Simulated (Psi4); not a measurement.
# ZnCl2 (SMILES [Cl][Zn][Cl]) at SCS-MP2/pcSseg-2 (density fitting)

Aim: the energy change on altering one bond length of ZnCl2 at SCS-MP2/pcSseg-2 (density fitting), from 2 runs. The job is set up through a QCSchema input.

The calculation is run with Psi4 1.11.

5 further runs of the same task are left out: 3 that didn't finish, 2 set aside as unsound or not needed.

**1. Starting point**

ZnCl2: 3 atoms, total charge 0, spin state singlet. SMILES: `[Cl][Zn][Cl]`. Geometry: a GFN2-xTB relaxation, a rough one for these elements and not checked as a minimum.

Bond lengths: Zn1–Cl2 2.145 Å, Zn1–Cl3 2.146 Å. Angles: Cl2–Zn1–Cl3 178.1°.

**2. A single-point energy at SCS-MP2/pcSseg-2 (density fitting)**

File cl2zn.json:

```json
{
  "schema_name": "qcschema_input",
  "schema_version": 1,
  "molecule": {
    "schema_name": "qcschema_molecule",
    "schema_version": 2,
    "symbols": ["Zn", "Cl", "Cl"],
    "geometry": [-0.03817247, -0.02199641, 0.00018897, -0.01390838, -0.02983878, 4.05270665, 0.05208085, 0.05183519, -4.05289562],
    "molecular_charge": 0,
    "molecular_multiplicity": 1
  },
  "driver": "energy",
  "model": {
    "method": "scs-mp2",
    "basis": "pcSseg-2"
  },
  "keywords": {
    "reference": "rhf",
    "scf_type": "df",
    "freeze_core": true,
    "mp2_type": "df"
  }
}
```

Launch:

```
psi4 --qcschema cl2zn.json -n 1 --memory 1600MB
```

stdout:

```text
[...]
  Running in cs symmetry.
[...]
  Nuclear repulsion =  287.274611556098080
[...]
  Multiplicity = 1
[...]
  Nalpha       = 32
  Nbeta        = 32
[...]
    Number of basis functions: 159
[...]
   @DF-RHF iter   1: -2694.96571866687691   -2.08105e+00   3.31917e-02 ADIIS/DIIS
[...]
   @DF-RHF iter  12: -2696.99035172697768   -3.22871e-11   7.36623e-09 DIIS
[...]
    Orbital Energies [Eh]
    ---------------------
    Doubly Occupied:
       1Ap  -353.403321     2Ap  -104.826461     3Ap  -104.826363
       4Ap   -44.448203     1App  -39.019727     5Ap   -39.019726
       6Ap   -39.015557     7Ap   -10.546670     8Ap   -10.546558
       9Ap    -8.015217    10Ap    -8.015104     2App   -8.014421
      11Ap    -8.014421     3App   -8.014310    12Ap    -8.014310
      13Ap    -5.738340     4App   -3.945405    14Ap    -3.945405
      15Ap    -3.943787    16Ap    -1.079155    17Ap    -1.063002
       5App   -0.891537    18Ap    -0.891537     6App   -0.890850
      19Ap    -0.890843    20Ap    -0.874940    21Ap    -0.525197
      22Ap    -0.493300     7App   -0.467827    23Ap    -0.467824
       8App   -0.455523    24Ap    -0.455520
[...]
  @DF-RHF Final Energy: -2696.99035172697768
   => Energetics <=
    Nuclear Repulsion Energy =            287.2746115560980797
    One-Electron Energy =               -4327.0092089093741379
    Two-Electron Energy =                1342.7442456262986070
    Total Energy =                      -2696.9903517269776785
[...]
 Multipole Moments:
 ------------------------------------------------------------------------------------
     Multipole            Electronic (a.u.)      Nuclear  (a.u.)        Total (a.u.)
 ------------------------------------------------------------------------------------
 L = 1.  Multiply by 2.5417464519 to convert [e a0] to [Debye]
 Dipole X            :          0.1002415           -0.0372515            0.0629900
 Dipole Y            :          0.0015075           -0.0001598            0.0013477
 Dipole Z            :          0.0000000            0.0000000            0.0000000
 Magnitude           :                                                    0.0630044
[...]
	SCS-MP2 Total Energy (a.u.)        : -2697.77694128898702
	SOS-MP2 Total Energy (a.u.)        : -2697.68631158908238
	SCSN-MP2 Total Energy (a.u.)       : -2697.46887654247348
[...]
	SOS-PI-MP2 Total Energy (a.u.)     : -2697.80230489943324
[...]
	MP2 Total Energy (a.u.)            : -2697.84220737844498
[...]
```

The result, in JSON:

```text
{
 "driver": "energy",
 "model": {
  "method": "scs-mp2",
  "basis": "pcSseg-2"
 },
 "success": true,
 "return_result": -2697.776941288987,
 "properties": {
  "calcinfo_nbasis": 159,
  "calcinfo_nmo": 159,
  "calcinfo_nalpha": 32,
  "calcinfo_nbeta": 32,
  "calcinfo_natom": 3,
  "nuclear_repulsion_energy": 287.2746115560981,
  "return_energy": -2697.776941288987,
  "scf_one_electron_energy": -4327.009208909374,
  "scf_two_electron_energy": 1342.7442456262986,
  "scf_dipole_moment": [0.06299003405747584, 0.0013476995859249552, 0.0],
  "scf_total_energy": -2696.9903517269777,
  "scf_iterations": 12,
  "mp2_same_spin_correlation_energy": -0.27188909971335923,
  "mp2_opposite_spin_correlation_energy": -0.5799665517540614,
  "mp2_singles_energy": 0.0,
  "mp2_doubles_energy": -0.8518556514674206,
  "mp2_correlation_energy": -0.8518556514673037,
  "mp2_total_energy": -2697.842207378445
 }
}
```

Run time: 9.3 s. Hardware: 1 thread of Intel Xeon 6975P-C (Granite Rapids), shared host; peak memory 1 GiB.

**3. The distorted shape, same level**

File job.json:

```json
{
  "schema_name": "qcschema_input",
  "schema_version": 1,
  "molecule": {
    "schema_name": "qcschema_molecule",
    "schema_version": 2,
    "symbols": ["Zn", "Cl", "Cl"],
    "geometry": [-0.03574606, -0.02278065, 0.40541806, -0.01390838, -0.02983878, 4.05270665, 0.05450726, 0.05105095, -3.64766653],
    "molecular_charge": 0,
    "molecular_multiplicity": 1
  },
  "driver": "energy",
  "model": {
    "method": "scs-mp2",
    "basis": "pcSseg-2"
  },
  "keywords": {
    "reference": "rhf",
    "scf_type": "df",
    "freeze_core": true,
    "mp2_type": "df"
  }
}
```

Launch:

```
psi4 --qcschema job.json -n 1 --memory 1600MB
```

stdout:

```text
[...]
  Running in cs symmetry.
[...]
  Nuclear repulsion =  303.132278200878147
[...]
  Multiplicity = 1
[...]
  Nalpha       = 32
  Nbeta        = 32
[...]
    Number of basis functions: 159
[...]
   @DF-RHF iter   1: -2694.90422445004060   -1.62528e+00   3.33849e-02 DIIS/ADIIS
[...]
   @DF-RHF iter  13: -2696.97668412373650   -5.91172e-12   3.24573e-09 DIIS
[...]
    Orbital Energies [Eh]
    ---------------------
    Doubly Occupied:
       1Ap  -353.392468     2Ap  -104.834713     3Ap  -104.817722
       4Ap   -44.440417     1App  -39.011390     5Ap   -39.011389
       6Ap   -39.007301     7Ap   -10.558605     8Ap   -10.538043
       9Ap    -8.027411     2App   -8.026017    10Ap    -8.026017
      11Ap    -8.006600     3App   -8.005839    12Ap    -8.005839
      13Ap    -5.731779    14Ap    -3.939102     4App   -3.937110
      15Ap    -3.937108    16Ap    -1.109459    17Ap    -1.060294
       5App   -0.887486    18Ap    -0.887477    19Ap    -0.882642
       6App   -0.882642    20Ap    -0.865391    21Ap    -0.538513
      22Ap    -0.495481     7App   -0.482932    23Ap    -0.482911
       8App   -0.451411    24Ap    -0.451408
[...]
  @DF-RHF Final Energy: -2696.97668412373650
   => Energetics <=
    Nuclear Repulsion Energy =            303.1322782008781473
    One-Electron Energy =               -4358.7520943783474650
    Two-Electron Energy =                1358.6431320537326428
    Total Energy =                      -2696.9766841237365043
[...]
 Multipole Moments:
 ------------------------------------------------------------------------------------
     Multipole            Electronic (a.u.)      Nuclear  (a.u.)        Total (a.u.)
 ------------------------------------------------------------------------------------
 L = 1.  Multiply by 2.5417464519 to convert [e a0] to [Debye]
 Dipole X            :          0.0984375           -0.0367693            0.0616682
 Dipole Y            :          0.4875184           -0.1143732            0.3731452
 Dipole Z            :          0.0000000            0.0000000            0.0000000
 Magnitude           :                                                    0.3782067
[...]
	SCS-MP2 Total Energy (a.u.)        : -2697.77039702245747
	SOS-MP2 Total Energy (a.u.)        : -2697.73674889347467
	SCSN-MP2 Total Energy (a.u.)       : -2697.46304947432463
[...]
	SOS-PI-MP2 Total Energy (a.u.)     : -2697.79521541422355
[...]
	MP2 Total Energy (a.u.)            : -2697.83769328042490
[...]
```

The result, in JSON:

```text
{
 "driver": "energy",
 "model": {
  "method": "scs-mp2",
  "basis": "pcSseg-2"
 },
 "success": true,
 "return_result": -2697.7703970224575,
 "properties": {
  "calcinfo_nbasis": 159,
  "calcinfo_nmo": 159,
  "calcinfo_nalpha": 32,
  "calcinfo_nbeta": 32,
  "calcinfo_natom": 3,
  "nuclear_repulsion_energy": 303.13227820087815,
  "return_energy": -2697.7703970224575,
  "scf_one_electron_energy": -4358.7520943783475,
  "scf_two_electron_energy": 1358.6431320537326,
  "scf_dipole_moment": [0.06166816201710973, 0.3731452023628197, 0.0],
  "scf_total_energy": -2696.9766841237365,
  "scf_iterations": 13,
  "mp2_same_spin_correlation_energy": -0.27634394919769034,
  "mp2_opposite_spin_correlation_energy": -0.5846652074907491,
  "mp2_singles_energy": 0.0,
  "mp2_doubles_energy": -0.8610091566884395,
  "mp2_correlation_energy": -0.8610091566883966,
  "mp2_total_energy": -2697.837693280425
 }
}
```

Run time: 9.6 s. Hardware: 1 thread of Intel Xeon 6975P-C (Granite Rapids), shared host; peak memory 1 GiB.

**4. Summary of results**

Level: SCS-MP2/pcSseg-2 (density fitting), 19 core orbitals frozen.

| quantity | value |
| --- | --- |
| first shape: total energy | -2697.77694 Eh |
| first shape: HOMO energy (Hartree–Fock orbitals) | -12.40 eV |
| first shape: LUMO energy (Hartree–Fock orbitals) | 1.11 eV |
| first shape: HOMO–LUMO gap (Hartree–Fock orbitals) | 13.51 eV |
| first shape: correlation energy (19 core orbitals frozen) | -786.6 mEh |
| distorted shape: total energy | -2697.77040 Eh |
| distorted shape: HOMO energy (Hartree–Fock orbitals) | -12.28 eV |
| distorted shape: LUMO energy (Hartree–Fock orbitals) | 1.65 eV |
| distorted shape: HOMO–LUMO gap (Hartree–Fock orbitals) | 13.93 eV |
| distorted shape: correlation energy (19 core orbitals frozen) | -793.7 mEh |
| energy change with the Zn1–Cl2 bond shortened from 2.145 to 1.930 Å | 0.178 eV |

With the Zn1–Cl2 bond shortened from 2.145 to 1.930 Å the energy rises by 0.18 eV (4.1 kcal/mol). The first shape isn't relaxed at this level, so the change isn't measured from a minimum.
